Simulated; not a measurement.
# VCuSe2 (NaFeO2 type): one cell, many starting occupations

Computed with an electronic-structure code (DFT PBE+U (U_eff = 3 eV on V d), plane waves, PAW, unless a step's input says otherwise).

## 1. The starting structure

It takes space group R-3m (No. 166, trigonal). Conventional cell: a = 3.773 Å, b = 3.773 Å, c = 20.544 Å, α = 90.00°, β = 90.00°, γ = 120.00°. Cu (site symmetry -3m) has 6 Se at 2.99 Å as nearest neighbours. V (site symmetry -3m) is surrounded by 6 Se at 2.57 Å. Around Se (site symmetry 3m) lie 3 V at 2.57 Å and 3 Cu at 2.99 Å.

As a file:

```cif
data_structure
_symmetry_space_group_name_H-M 'R-3m:H'
_symmetry_Int_Tables_number 166
_cell_length_a 3.7726
_cell_length_b 3.7726
_cell_length_c 20.5437
_cell_angle_alpha 90.000
_cell_angle_beta 90.000
_cell_angle_gamma 120.000
_cell_volume 253.21
loop_
_atom_site_label
_atom_site_type_symbol
_atom_site_symmetry_multiplicity
_atom_site_Wyckoff_symbol
_atom_site_fract_x
_atom_site_fract_y
_atom_site_fract_z
_atom_site_occupancy
Cu1 Cu 3 b 0.33333 0.66667 0.16667 1
V1 V 3 a 0.00000 0.00000 0.00000 1
Se1 Se 6 c 0.00000 0.00000 0.26670 1
```

Magnetic order typed: ferromagnetic.

The runs: from atoms, symmetry kept, no search; natural orbitals of the symmetric run, filled by rank; random orbitals: single harmonics, high spin; from atoms, default search; random orbitals: single harmonics, lower spin.

## 2. From atoms, symmetry kept, no search

input.yaml

```yaml
crystal:
  lattice:
    - [1.88627965, 1.08904406, 6.84791493]
    - [-1.88627965, 1.08904406, 6.84791493]
    - [0.0, -2.17808813, 6.84791493]
  atoms:
    - { symbol: Cu, position: [0.5, 0.5, 0.5] }
    - { symbol: V, position: [0.0, 0.0, 0.0], spin: 2.0 }
    - { symbol: Se, position: [0.2667, 0.2667, 0.2667] }
    - { symbol: Se, position: [0.7333, 0.7333, 0.7333] }
basis:
  ecutwfc: 420
  ecutrho_ratio: 4
kpoints:
  mp_grid: { grid: [6, 6, 6] }
hamiltonian:
  xc: pbe
  hubbard: { sites: [{ site: 1, l: d, u_eff: 3.0 }] }
scf:
  occupations: { method: gaussian, width: 0.05 }
  lower_state_search: "off"
  max_iter: 150
output:
  forces: true
  stress: true
  eigenvalues: true
  populations: true
  hubbard: { sites: [{ site: 1, l: d }] }
magnetization:
  spin_polarized: true
```

Started as:

```console
> dft run input.yaml --threads 2 --pin off --max-ram 3072MiB --backend cpu --events-out ev --progress --plain --runs-dir out
```

Q: Estimate wall time and peak memory on 2 threads of Arm Neoverse N1, shared host.

About 2.3 min, with a peak of 0.82 GiB.
